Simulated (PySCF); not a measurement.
# C₂H₇AlOSi: core binding energies at several levels of theory, part 2 of 4

PySCF 2.14.0. Atoms count from 0. Earlier steps stand in the parts before.

### Step 5. X-ray photoelectron lines: PBE0, X2C

Job settings and geometry (Å):

```
{"job": {"kind": "xps", "xc": "PBE0"}, "charge": 0, "multiplicity": 1}
C     -1.294767     0.143195    -0.065593
C     -0.296166    -1.030095    -0.231085
Si     1.436666    -0.481243     0.338349
O      1.394280     1.173651     0.087456
Al    -0.201531     1.777572    -0.204513
H     -2.158518     0.059738    -0.744962
H     -1.725328     0.137043     0.954680
H     -0.205473    -1.290991    -1.300780
H     -0.634196    -1.951202     0.273943
H      2.523973    -1.115964    -0.466192
H      1.673794    -0.777505     1.786819
H     -0.473992     3.317476    -0.435237
```

Level: delta-SCF UKS PBE0, pcX-2 on the ionised atom, pcseg-1 elsewhere, spin-free X2C.

The program printed:

```text
ground state, core basis on atom 0 (C), 144 functions
  cycle   1  E = -688.09430531  |g| = 8.09e-01
  cycle   2  E = -687.73030979  |g| = 1.54e+00
  cycle   3  E = -688.22665127  |g| = 1.57e-01
  cycle   4  E = -688.23123578  |g| = 7.70e-02
  cycle   5  E = -688.23276005  |g| = 8.33e-03
  cycle   6  E = -688.23277976  |g| = 1.50e-03
  cycle   7  E = -688.23278129  |g| = 3.00e-04
  E(ground) = -688.23248243 Eh
hole in C 1s of atom 0
  cycle   1  E = -677.02122927  |g| = 1.52e+00
  cycle   2  E = -676.56745783  |g| = 1.68e+00
  cycle   3  E = -677.56462204  |g| = 2.70e-01
  cycle   4  E = -677.58593710  |g| = 1.53e-01
  cycle   5  E = -677.59451578  |g| = 3.76e-02
  cycle   6  E = -677.59509328  |g| = 5.26e-03
  cycle   7  E = -677.59510956  |g| = 2.64e-03
  cycle   8  E = -677.59511631  |g| = 9.98e-04
  cycle   9  E = -677.59511733  |g| = 2.76e-04
  E(ion) = -677.59485429 Eh   <S^2> = 0.7640   hole on atom = 1.000   binding energy = 289.465 eV
ground state, core basis on atom 1 (C), 144 functions
  cycle   1  E = -688.23264617  |g| = 5.89e-02
  cycle   2  E = -688.23262577  |g| = 1.87e-02
  cycle   3  E = -688.23263425  |g| = 1.75e-02
  cycle   4  E = -688.23271112  |g| = 7.74e-04
  cycle   5  E = -688.23271050  |g| = 3.12e-04
  E(ground) = -688.23227595 Eh
hole in C 1s of atom 1
  cycle   1  E = -677.01657281  |g| = 1.52e+00
  cycle   2  E = -676.53042492  |g| = 1.70e+00
  cycle   3  E = -677.55330538  |g| = 2.86e-01
  cycle   4  E = -677.57600002  |g| = 1.71e-01
  cycle   5  E = -677.58674380  |g| = 3.77e-02
  cycle   6  E = -677.58732812  |g| = 5.41e-03
  cycle   7  E = -677.58734480  |g| = 2.61e-03
  cycle   8  E = -677.58735155  |g| = 1.06e-03
  cycle   9  E = -677.58735261  |g| = 3.34e-04
  E(ion) = -677.58698920 Eh   <S^2> = 0.7640   hole on atom = 1.000   binding energy = 289.673 eV
ground state, core basis on atom 2 (Si), 155 functions
  cycle   1  E = -688.30462591  |g| = 2.10e-01
  cycle   2  E = -688.30471639  |g| = 3.46e-02
  cycle   3  E = -688.30472357  |g| = 2.79e-02
  cycle   4  E = -688.30487691  |g| = 7.79e-03
  cycle   5  E = -688.30489201  |g| = 1.40e-03
  cycle   6  E = -688.30489157  |g| = 2.50e-04
  E(ground) = -688.30460390 Eh
hole in Si 1s of atom 2
  cycle   1  E = -619.44497969  |g| = 4.38e+00
  cycle   2  E = -619.85322650  |g| = 1.91e+00
  cycle   3  E = -620.34591857  |g| = 6.05e-01
  cycle   4  E = -620.48002524  |g| = 3.11e-01
  cycle   5  E = -620.51376233  |g| = 1.06e-01
  cycle   6  E = -620.51871867  |g| = 1.51e-02
  cycle   7  E = -620.51881518  |g| = 7.09e-03
  cycle   8  E = -620.51884193  |g| = 7.29e-04
  cycle   9  E = -620.51884187  |g| = 1.71e-04
  E(ion) = -620.51851659 Eh   <S^2> = 0.7518   hole on atom = 1.000   binding energy = 1844.553 eV
hole in Si 2p of atom 2
  cycle   1  E = -684.05764963  |g| = 1.23e+00
  cycle   2  E = -684.09565941  |g| = 9.37e-01
  cycle   3  E = -684.36046071  |g| = 2.22e-01
  cycle   4  E = -684.37789013  |g| = 1.13e-01
  cycle   5  E = -684.38230515  |g| = 3.15e-02
  cycle   6  E = -684.38276075  |g| = 7.86e-03
  cycle   7  E = -684.38279494  |g| = 1.09e-03
  cycle   8  E = -684.38279595  |g| = 3.70e-04
  E(ion) = -684.38247017 Eh   <S^2> = 0.7523   hole on atom = 1.002   binding energy = 106.727 eV
  2p3/2 = 106.489 eV   2p1/2 = 107.106 eV
ground state, core basis on atom 3 (O), 144 functions
  cycle   1  E = -688.26354585  |g| = 9.45e-02
  cycle   2  E = -688.26316652  |g| = 5.95e-02
  cycle   3  E = -688.26330252  |g| = 5.41e-02
  cycle   4  E = -688.26381112  |g| = 3.41e-03
  cycle   5  E = -688.26381361  |g| = 6.02e-04
  cycle   6  E = -688.26381438  |g| = 1.51e-04
  E(ground) = -688.26355510 Eh
hole in O 1s of atom 3
  cycle   1  E = -667.71569692  |g| = 2.24e+00
  cycle   2  E = -667.50116736  |g| = 2.06e+00
  cycle   3  E = -668.53654160  |g| = 2.69e-01
  cycle   4  E = -668.55457165  |g| = 7.83e-02
  cycle   5  E = -668.55742683  |g| = 2.58e-02
  cycle   6  E = -668.55777529  |g| = 2.70e-03
  cycle   7  E = -668.55777796  |g| = 1.18e-03
  cycle   8  E = -668.55778035  |g| = 5.08e-04
  cycle   9  E = -668.55778008  |g| = 1.56e-04
  E(ion) = -668.55742527 Eh   <S^2> = 0.7585   hole on atom = 1.000   binding energy = 536.231 eV
ground state, core basis on atom 4 (Al), 155 functions
  cycle   1  E = -688.27789009  |g| = 1.90e-01
  cycle   2  E = -688.27600024  |g| = 1.26e-01
  cycle   3  E = -688.27691711  |g| = 1.02e-01
  cycle   4  E = -688.27889771  |g| = 6.38e-03
  cycle   5  E = -688.27890547  |g| = 1.09e-03
  cycle   6  E = -688.27890511  |g| = 2.65e-04
  E(ground) = -688.27880090 Eh
hole in Al 1s of atom 4
  cycle   1  E = -629.74990607  |g| = 4.02e+00
  cycle   2  E = -629.75087553  |g| = 1.97e+00
  cycle   3  E = -630.49152331  |g| = 6.67e-01
  cycle   4  E = -630.70558990  |g| = 3.74e-01
  cycle   5  E = -630.75154314  |g| = 1.55e-01
  cycle   6  E = -630.76182610  |g| = 1.97e-02
  cycle   7  E = -630.76199292  |g| = 1.12e-02
  cycle   8  E = -630.76206255  |g| = 1.62e-03
  cycle   9  E = -630.76206327  |g| = 4.68e-04
  E(ion) = -630.76200628 Eh   <S^2> = 0.7519   hole on atom = 1.000   binding energy = 1565.112 eV
hole in Al 2p of atom 4
  cycle   1  E = -685.04720082  |g| = 1.07e+00
  cycle   2  E = -685.08429307  |g| = 8.09e-01
  cycle   3  E = -685.28358600  |g| = 2.71e-01
  cycle   4  E = -685.31206402  |g| = 1.13e-01
  cycle   5  E = -685.31669406  |g| = 3.02e-02
  cycle   6  E = -685.31715496  |g| = 9.55e-03
  cycle   7  E = -685.31720737  |g| = 1.51e-03
  cycle   8  E = -685.31720850  |g| = 3.55e-04
  E(ion) = -685.31715223 Eh   <S^2> = 0.7532   hole on atom = 1.003   binding energy = 80.591 eV
  2p3/2 = 80.295 eV   2p1/2 = 80.752 eV
```

It took 57 s on 1 thread of Arm Neoverse V1, shared host; peak memory 0.65 GiB.

The holes in one table. −ε is the ground-state orbital energy:

| hole | stands for | environment | ΔSCF (eV; 2p as the shell's mean) | −ε (eV) | ⟨S²⟩ |
| --- | --- | --- | --- | --- | --- |
| C1s on C0 | C0 | sp3 CH2 bonded to Al | 289.46 | 278.1 | 0.764 |
| C1s on C1 | C1 | sp3 CH2 bonded to Si | 289.67 | 278.2 | 0.764 |
| Si1s on Si2 | Si2 | silicon bonded to C, O, 2 H, in a 5-membered ring | 1844.55 | 1806.7 | 0.752 |
| Si2p on Si2 | Si2 | silicon bonded to C, O, 2 H, in a 5-membered ring | 106.69 | 99.6 | 0.752 |
| O1s on O3 | O3 | oxygen bonded to Al, Si, in a 5-membered ring | 536.23 | 522.3 | 0.758 |
| Al1s on Al4 | Al4 | aluminium bonded to C, O, H, in a 5-membered ring | 1565.11 | 1530.7 | 0.752 |
| Al2p on Al4 | Al4 | aluminium bonded to C, O, H, in a 5-membered ring | 80.45 | 73.5 | 0.753 |

With the spin-orbit splitting: Si2 2p3/2 106.49, 2p1/2 107.11 eV; Al4 2p3/2 80.29, 2p1/2 80.75 eV. The table gives each 2p level as the mean over the whole 2p shell (two parts 2p3/2, one part 2p1/2), which differs a little from the single hole in the log.

### Step 6. Core holes by ΔSCF: PBE, X2C

The job, as its differences from that of step 5:

```diff
@@ -1,2 +1,2 @@
-{"job": {"kind": "xps", "xc": "PBE0"}, "charge": 0, "multiplicity": 1}
+{"job": {"kind": "xps", "xc": "PBE"}, "charge": 0, "multiplicity": 1}
 C     -1.294767     0.143195    -0.065593
```

Level: delta-SCF UKS PBE, pcX-2 on the ionised atom, pcseg-1 elsewhere, spin-free X2C.

The program printed:

```text
ground state, core basis on atom 0 (C), 144 functions
  cycle   1  E = -687.95933065  |g| = 9.79e-01
  cycle   2  E = -686.45121349  |g| = 2.63e+00
  cycle   3  E = -688.12898428  |g| = 3.97e-01
  cycle   4  E = -688.15943827  |g| = 2.17e-01
  cycle   5  E = -688.17085668  |g| = 4.37e-02
  cycle   6  E = -688.17150469  |g| = 9.91e-03
  cycle   7  E = -688.17153091  |g| = 2.38e-03
  cycle   8  E = -688.17153402  |g| = 4.06e-04
  E(ground) = -688.17107614 Eh
hole in C 1s of atom 0
  cycle   1  E = -676.97085040  |g| = 1.53e+00
  cycle   2  E = -675.84061586  |g| = 2.12e+00
  cycle   3  E = -677.47644341  |g| = 4.01e-01
  cycle   4  E = -677.46260286  |g| = 4.54e-01
  cycle   5  E = -677.54335470  |g| = 8.43e-02
  cycle   6  E = -677.54652904  |g| = 9.79e-03
  cycle   7  E = -677.54658369  |g| = 2.88e-03
  cycle   8  E = -677.54658948  |g| = 7.92e-04
  cycle   9  E = -677.54658836  |g| = 3.98e-04
  E(ion) = -677.54616100 Eh   <S^2> = 0.7614   hole on atom = 1.000   binding energy = 289.119 eV
ground state, core basis on atom 1 (C), 144 functions
  cycle   1  E = -688.17138182  |g| = 7.29e-02
  cycle   2  E = -688.17126785  |g| = 2.76e-02
  cycle   3  E = -688.17115531  |g| = 3.47e-02
  cycle   4  E = -688.17145141  |g| = 2.76e-03
  cycle   5  E = -688.17145255  |g| = 1.09e-03
  cycle   6  E = -688.17145166  |g| = 9.72e-05
  E(ground) = -688.17079760 Eh
hole in C 1s of atom 1
  cycle   1  E = -676.96652133  |g| = 1.53e+00
  cycle   2  E = -675.77731000  |g| = 2.16e+00
  cycle   3  E = -677.46372286  |g| = 4.18e-01
  cycle   4  E = -677.45770504  |g| = 4.51e-01
  cycle   5  E = -677.53575525  |g| = 8.44e-02
  cycle   6  E = -677.53889719  |g| = 1.08e-02
  cycle   7  E = -677.53895772  |g| = 3.12e-03
  cycle   8  E = -677.53896601  |g| = 6.75e-04
  cycle   9  E = -677.53896576  |g| = 3.39e-04
  E(ion) = -677.53839984 Eh   <S^2> = 0.7614   hole on atom = 1.000   binding energy = 289.322 eV
ground state, core basis on atom 2 (Si), 155 functions
  cycle   1  E = -688.24388883  |g| = 2.69e-01
  cycle   2  E = -688.24387691  |g| = 5.28e-02
  cycle   3  E = -688.24371712  |g| = 5.01e-02
  cycle   4  E = -688.24415173  |g| = 2.12e-02
  cycle   5  E = -688.24424887  |g| = 4.01e-03
  cycle   6  E = -688.24425431  |g| = 1.06e-03
  cycle   7  E = -688.24425400  |g| = 1.15e-04
  E(ground) = -688.24380870 Eh
hole in Si 1s of atom 2
  cycle   1  E = -619.41710513  |g| = 4.42e+00
  cycle   2  E = -617.98147849  |g| = 2.72e+00
  cycle   3  E = -616.14193846  |g| = 2.28e+00
  cycle   4  E = -620.34603216  |g| = 5.80e-01
  cycle   5  E = -620.28682892  |g| = 7.31e-01
  cycle   6  E = -620.48208944  |g| = 1.82e-01
  cycle   7  E = -620.50013356  |g| = 4.11e-02
  cycle   8  E = -620.50086923  |g| = 1.64e-02
  cycle   9  E = -620.50101495  |g| = 3.86e-03
  cycle  10  E = -620.50102133  |g| = 1.12e-03
  cycle  11  E = -620.50102309  |g| = 4.04e-04
  E(ion) = -620.50052916 Eh   <S^2> = 0.7514   hole on atom = 1.000   binding energy = 1843.389 eV
hole in Si 2p of atom 2
  cycle   1  E = -684.00526477  |g| = 1.23e+00
  cycle   2  E = -683.02077643  |g| = 1.63e+00
  cycle   3  E = -684.21638365  |g| = 4.04e-01
  cycle   4  E = -684.32330653  |g| = 1.41e-01
  cycle   5  E = -684.32533518  |g| = 1.27e-01
  cycle   6  E = -684.33376100  |g| = 3.03e-02
  cycle   7  E = -684.33414294  |g| = 6.79e-03
  cycle   8  E = -684.33416408  |g| = 1.77e-03
  cycle   9  E = -684.33416601  |g| = 6.74e-04
  cycle  10  E = -684.33416526  |g| = 1.95e-04
  E(ion) = -684.33367274 Eh   <S^2> = 0.7515   hole on atom = 1.002   binding energy = 106.400 eV
  2p3/2 = 106.152 eV   2p1/2 = 106.777 eV
ground state, core basis on atom 3 (O), 144 functions
  cycle   1  E = -688.20146824  |g| = 1.19e-01
  cycle   2  E = -688.19960736  |g| = 1.10e-01
  cycle   3  E = -688.19999630  |g| = 1.03e-01
  cycle   4  E = -688.20189834  |g| = 9.72e-03
  cycle   5  E = -688.20192544  |g| = 1.77e-03
  cycle   6  E = -688.20192381  |g| = 6.70e-04
  cycle   7  E = -688.20192699  |g| = 8.75e-05
  E(ground) = -688.20152639 Eh
hole in O 1s of atom 3
  cycle   1  E = -667.65950010  |g| = 2.26e+00
  cycle   2  E = -666.89519170  |g| = 2.46e+00
  cycle   3  E = -668.44290905  |g| = 4.15e-01
  cycle   4  E = -668.47755080  |g| = 2.16e-01
  cycle   5  E = -668.50078741  |g| = 7.64e-02
  cycle   6  E = -668.50389857  |g| = 1.13e-02
  cycle   7  E = -668.50397304  |g| = 3.84e-03
  cycle   8  E = -668.50398005  |g| = 1.23e-03
  cycle   9  E = -668.50398068  |g| = 2.18e-04
  E(ion) = -668.50350063 Eh   <S^2> = 0.7568   hole on atom = 1.000   binding energy = 536.011 eV
ground state, core basis on atom 4 (Al), 155 functions
  cycle   1  E = -688.21662501  |g| = 2.39e-01
  cycle   2  E = -688.21128891  |g| = 1.87e-01
  cycle   3  E = -688.20935446  |g| = 2.08e-01
  cycle   4  E = -688.21779588  |g| = 1.72e-02
  cycle   5  E = -688.21784613  |g| = 3.52e-03
  cycle   6  E = -688.21784888  |g| = 1.33e-03
  cycle   7  E = -688.21784981  |g| = 2.82e-04
  E(ground) = -688.21765226 Eh
hole in Al 1s of atom 4
  cycle   1  E = -629.71569011  |g| = 4.04e+00
  cycle   2  E = -628.30849470  |g| = 2.55e+00
  cycle   3  E = -626.74563953  |g| = 1.80e+00
  cycle   4  E = -630.62654296  |g| = 4.03e-01
  cycle   5  E = -630.68228631  |g| = 3.40e-01
  cycle   6  E = -630.72239139  |g| = 1.89e-01
  cycle   7  E = -630.73707287  |g| = 5.85e-02
  cycle   8  E = -630.73853157  |g| = 1.74e-02
  cycle   9  E = -630.73871212  |g| = 4.86e-03
  cycle  10  E = -630.73872556  |g| = 1.50e-03
  cycle  11  E = -630.73872531  |g| = 4.30e-04
  E(ion) = -630.73859259 Eh   <S^2> = 0.7516   hole on atom = 1.000   binding energy = 1564.085 eV
hole in Al 2p of atom 4
  cycle   1  E = -684.99095751  |g| = 1.08e+00
  cycle   2  E = -683.64891555  |g| = 1.49e+00
  cycle   3  E = -685.08420913  |g| = 4.53e-01
  cycle   4  E = -685.26003588  |g| = 9.44e-02
  cycle   5  E = -685.25643062  |g| = 1.45e-01
  cycle   6  E = -685.26467023  |g| = 5.09e-02
  cycle   7  E = -685.26576906  |g| = 1.14e-02
  cycle   8  E = -685.26583385  |g| = 2.96e-03
  cycle   9  E = -685.26583955  |g| = 8.33e-04
  cycle  10  E = -685.26583974  |g| = 1.95e-04
  E(ion) = -685.26570717 Eh   <S^2> = 0.7531   hole on atom = 1.003   binding energy = 80.327 eV
  2p3/2 = 80.000 eV   2p1/2 = 80.479 eV
```

Wall time 32 s (1 thread of Arm Neoverse V1, shared host); peak memory 0.59 GiB.

The holes in one table. −ε is the ground-state orbital energy:

| hole | stands for | environment | ΔSCF (eV; 2p as the shell's mean) | −ε (eV) | ⟨S²⟩ |
| --- | --- | --- | --- | --- | --- |
| C1s on C0 | C0 | sp3 CH2 bonded to Al | 289.12 | 268.9 | 0.761 |
| C1s on C1 | C1 | sp3 CH2 bonded to Si | 289.32 | 269.0 | 0.761 |
| Si1s on Si2 | Si2 | silicon bonded to C, O, 2 H, in a 5-membered ring | 1843.39 | 1783.6 | 0.751 |
| Si2p on Si2 | Si2 | silicon bonded to C, O, 2 H, in a 5-membered ring | 106.36 | 94.1 | 0.752 |
| O1s on O3 | O3 | oxygen bonded to Al, Si, in a 5-membered ring | 536.01 | 510.0 | 0.757 |
| Al1s on Al4 | Al4 | aluminium bonded to C, O, H, in a 5-membered ring | 1564.08 | 1509.4 | 0.752 |
| Al2p on Al4 | Al4 | aluminium bonded to C, O, H, in a 5-membered ring | 80.16 | 68.7 | 0.753 |

With the spin-orbit splitting: Si2 2p3/2 106.15, 2p1/2 106.78 eV; Al4 2p3/2 80.00, 2p1/2 80.48 eV. The table gives each 2p level as the mean over the whole 2p shell (two parts 2p3/2, one part 2p1/2), which differs a little from the single hole in the log.

### Step 7. Core holes by ΔSCF: HF, X2C

The job, as its differences from that of step 6:

```diff
@@ -1,2 +1,2 @@
-{"job": {"kind": "xps", "xc": "PBE"}, "charge": 0, "multiplicity": 1}
+{"job": {"kind": "xps", "xc": "HF"}, "charge": 0, "multiplicity": 1}
 C     -1.294767     0.143195    -0.065593
```

With the program's defaults for keys left out, this is: delta-SCF UKS HF, pcX-2 on the ionised atom, pcseg-1 elsewhere, spin-free X2C.

The program printed:

```text
ground state, core basis on atom 0 (C), 144 functions
  cycle   1  E = -686.47080400  |g| = 6.33e-01
  cycle   2  E = -686.53979163  |g| = 4.44e-01
  cycle   3  E = -686.57807881  |g| = 6.57e-02
  cycle   4  E = -686.57975331  |g| = 7.92e-03
  cycle   5  E = -686.57978280  |g| = 2.20e-03
  cycle   6  E = -686.57978522  |g| = 7.75e-04
  cycle   7  E = -686.57978551  |g| = 2.19e-04
  E(ground) = -686.57978551 Eh
hole in C 1s of atom 0
  cycle   1  E = -675.36429621  |g| = 1.50e+00
  cycle   2  E = -675.70491854  |g| = 8.21e-01
  cycle   3  E = -675.93038549  |g| = 1.08e-01
  cycle   4  E = -675.93545510  |g| = 2.43e-02
  cycle   5  E = -675.93600429  |g| = 1.65e-02
  cycle   6  E = -675.93638912  |g| = 9.11e-03
  cycle   7  E = -675.93659765  |g| = 3.09e-03
  cycle   8  E = -675.93661944  |g| = 1.12e-03
  cycle   9  E = -675.93662156  |g| = 3.80e-04
  E(ion) = -675.93662156 Eh   <S^2> = 0.7884   hole on atom = 1.000   binding energy = 289.615 eV
ground state, core basis on atom 1 (C), 144 functions
  cycle   1  E = -686.57978997  |g| = 2.71e-02
  cycle   2  E = -686.57987631  |g| = 5.25e-03
  cycle   3  E = -686.57988305  |g| = 2.19e-03
  cycle   4  E = -686.57988443  |g| = 3.45e-04
  E(ground) = -686.57988443 Eh
hole in C 1s of atom 1
  cycle   1  E = -675.35897107  |g| = 1.50e+00
  cycle   2  E = -675.69534392  |g| = 8.22e-01
  cycle   3  E = -675.92199421  |g| = 1.12e-01
  cycle   4  E = -675.92737596  |g| = 2.67e-02
  cycle   5  E = -675.92793267  |g| = 1.72e-02
  cycle   6  E = -675.92834972  |g| = 9.38e-03
  cycle   7  E = -675.92857994  |g| = 3.00e-03
  cycle   8  E = -675.92860076  |g| = 1.00e-03
  cycle   9  E = -675.92860232  |g| = 3.43e-04
  E(ion) = -675.92860232 Eh   <S^2> = 0.7886   hole on atom = 1.000   binding energy = 289.836 eV
ground state, core basis on atom 2 (Si), 155 functions
  cycle   1  E = -686.65307175  |g| = 7.62e-02
  cycle   2  E = -686.65338884  |g| = 9.96e-03
  cycle   3  E = -686.65340840  |g| = 3.67e-03
  cycle   4  E = -686.65341211  |g| = 9.46e-04
  cycle   5  E = -686.65341250  |g| = 3.13e-04
  E(ground) = -686.65341250 Eh
hole in Si 1s of atom 2
  cycle   1  E = -617.70762875  |g| = 4.32e+00
  cycle   2  E = -618.64557204  |g| = 1.01e+00
  cycle   3  E = -618.74762906  |g| = 1.14e-01
  cycle   4  E = -618.75126253  |g| = 4.89e-02
  cycle   5  E = -618.75219036  |g| = 9.55e-03
  cycle   6  E = -618.75225626  |g| = 3.55e-03
  cycle   7  E = -618.75227650  |g| = 1.68e-03
  cycle   8  E = -618.75228268  |g| = 8.71e-04
  cycle   9  E = -618.75228438  |g| = 4.03e-04
  E(ion) = -618.75228438 Eh   <S^2> = 0.7544   hole on atom = 1.000   binding energy = 1847.684 eV
hole in Si 2p of atom 2
  cycle   1  E = -682.42242305  |g| = 1.21e+00
  cycle   2  E = -682.70385768  |g| = 4.05e-01
  cycle   3  E = -682.73690777  |g| = 4.94e-02
  cycle   4  E = -682.73781095  |g| = 2.56e-02
  cycle   5  E = -682.73813179  |g| = 7.65e-03
  cycle   6  E = -682.73819915  |g| = 3.74e-03
  cycle   7  E = -682.73822651  |g| = 1.67e-03
  cycle   8  E = -682.73823243  |g| = 7.54e-04
  cycle   9  E = -682.73823347  |g| = 2.86e-04
  E(ion) = -682.73823347 Eh   <S^2> = 0.7576   hole on atom = 1.002   binding energy = 106.537 eV
  2p3/2 = 106.330 eV   2p1/2 = 106.925 eV
ground state, core basis on atom 3 (O), 144 functions
  cycle   1  E = -686.61329950  |g| = 3.90e-02
  cycle   2  E = -686.61346436  |g| = 1.15e-02
  cycle   3  E = -686.61348337  |g| = 6.30e-03
  cycle   4  E = -686.61349019  |g| = 6.42e-04
  cycle   5  E = -686.61349041  |g| = 2.24e-04
  E(ground) = -686.61349041 Eh
hole in O 1s of atom 3
  cycle   1  E = -666.07578388  |g| = 2.21e+00
  cycle   2  E = -666.60683260  |g| = 1.19e+00
  cycle   3  E = -666.90677462  |g| = 9.67e-02
  cycle   4  E = -666.90943925  |g| = 2.05e-02
  cycle   5  E = -666.90978159  |g| = 1.09e-02
  cycle   6  E = -666.90989873  |g| = 3.89e-03
  cycle   7  E = -666.90991546  |g| = 9.17e-04
  cycle   8  E = -666.90991633  |g| = 2.60e-04
  E(ion) = -666.90991633 Eh   <S^2> = 0.7689   hole on atom = 1.000   binding energy = 536.162 eV
ground state, core basis on atom 4 (Al), 155 functions
  cycle   1  E = -686.62688939  |g| = 7.89e-02
  cycle   2  E = -686.62727822  |g| = 3.71e-02
  cycle   3  E = -686.62750032  |g| = 1.08e-02
  cycle   4  E = -686.62752309  |g| = 6.74e-04
  cycle   5  E = -686.62752333  |g| = 2.11e-04
  E(ground) = -686.62752333 Eh
hole in Al 1s of atom 4
  cycle   1  E = -628.03788531  |g| = 3.96e+00
  cycle   2  E = -628.94087156  |g| = 9.50e-01
  cycle   3  E = -629.01729691  |g| = 8.29e-02
  cycle   4  E = -629.01884266  |g| = 4.23e-02
  cycle   5  E = -629.01953422  |g| = 7.88e-03
  cycle   6  E = -629.01958760  |g| = 2.64e-03
  cycle   7  E = -629.01959833  |g| = 1.35e-03
  cycle   8  E = -629.01960204  |g| = 6.91e-04
  cycle   9  E = -629.01960325  |g| = 3.36e-04
  E(ion) = -629.01960325 Eh   <S^2> = 0.7539   hole on atom = 1.000   binding energy = 1567.591 eV
hole in Al 2p of atom 4
  cycle   1  E = -683.42794443  |g| = 1.06e+00
  cycle   2  E = -683.67088791  |g| = 3.22e-01
  cycle   3  E = -683.68694417  |g| = 3.75e-02
  cycle   4  E = -683.68753717  |g| = 2.24e-02
  cycle   5  E = -683.68777251  |g| = 5.57e-03
  cycle   6  E = -683.68781534  |g| = 2.29e-03
  cycle   7  E = -683.68782613  |g| = 1.31e-03
  cycle   8  E = -683.68783042  |g| = 7.20e-04
  cycle   9  E = -683.68783181  |g| = 3.36e-04
  E(ion) = -683.68783181 Eh   <S^2> = 0.7542   hole on atom = 1.003   binding energy = 79.993 eV
  2p3/2 = 79.809 eV   2p1/2 = 80.212 eV
```

Run time: 35 s. Hardware: 1 thread of Arm Neoverse V1, shared host; peak memory 0.59 GiB.

Binding energies by hole, beside the orbital energy of the ground state; the difference holds orbital relaxation and, for a density functional, its self-interaction error:

| hole | stands for | environment | ΔSCF (eV; 2p as the shell's mean) | −ε (eV) | ⟨S²⟩ |
| --- | --- | --- | --- | --- | --- |
| C1s on C0 | C0 | sp3 CH2 bonded to Al | 289.62 | 305.2 | 0.788 |
| C1s on C1 | C1 | sp3 CH2 bonded to Si | 289.84 | 305.3 | 0.789 |
| Si1s on Si2 | Si2 | silicon bonded to C, O, 2 H, in a 5-membered ring | 1847.68 | 1876.1 | 0.754 |
| Si2p on Si2 | Si2 | silicon bonded to C, O, 2 H, in a 5-membered ring | 106.53 | 115.1 | 0.758 |
| O1s on O3 | O3 | oxygen bonded to Al, Si, in a 5-membered ring | 536.16 | 558.9 | 0.769 |
| Al1s on Al4 | Al4 | aluminium bonded to C, O, H, in a 5-membered ring | 1567.59 | 1594.3 | 0.754 |
| Al2p on Al4 | Al4 | aluminium bonded to C, O, H, in a 5-membered ring | 79.94 | 87.0 | 0.754 |

With the spin-orbit splitting: Si2 2p3/2 106.33, 2p1/2 106.92 eV; Al4 2p3/2 79.81, 2p1/2 80.21 eV. The table gives each 2p level as the mean over the whole 2p shell (two parts 2p3/2, one part 2p1/2), which differs a little from the single hole in the log.

(Continued in part 3 of 4.)
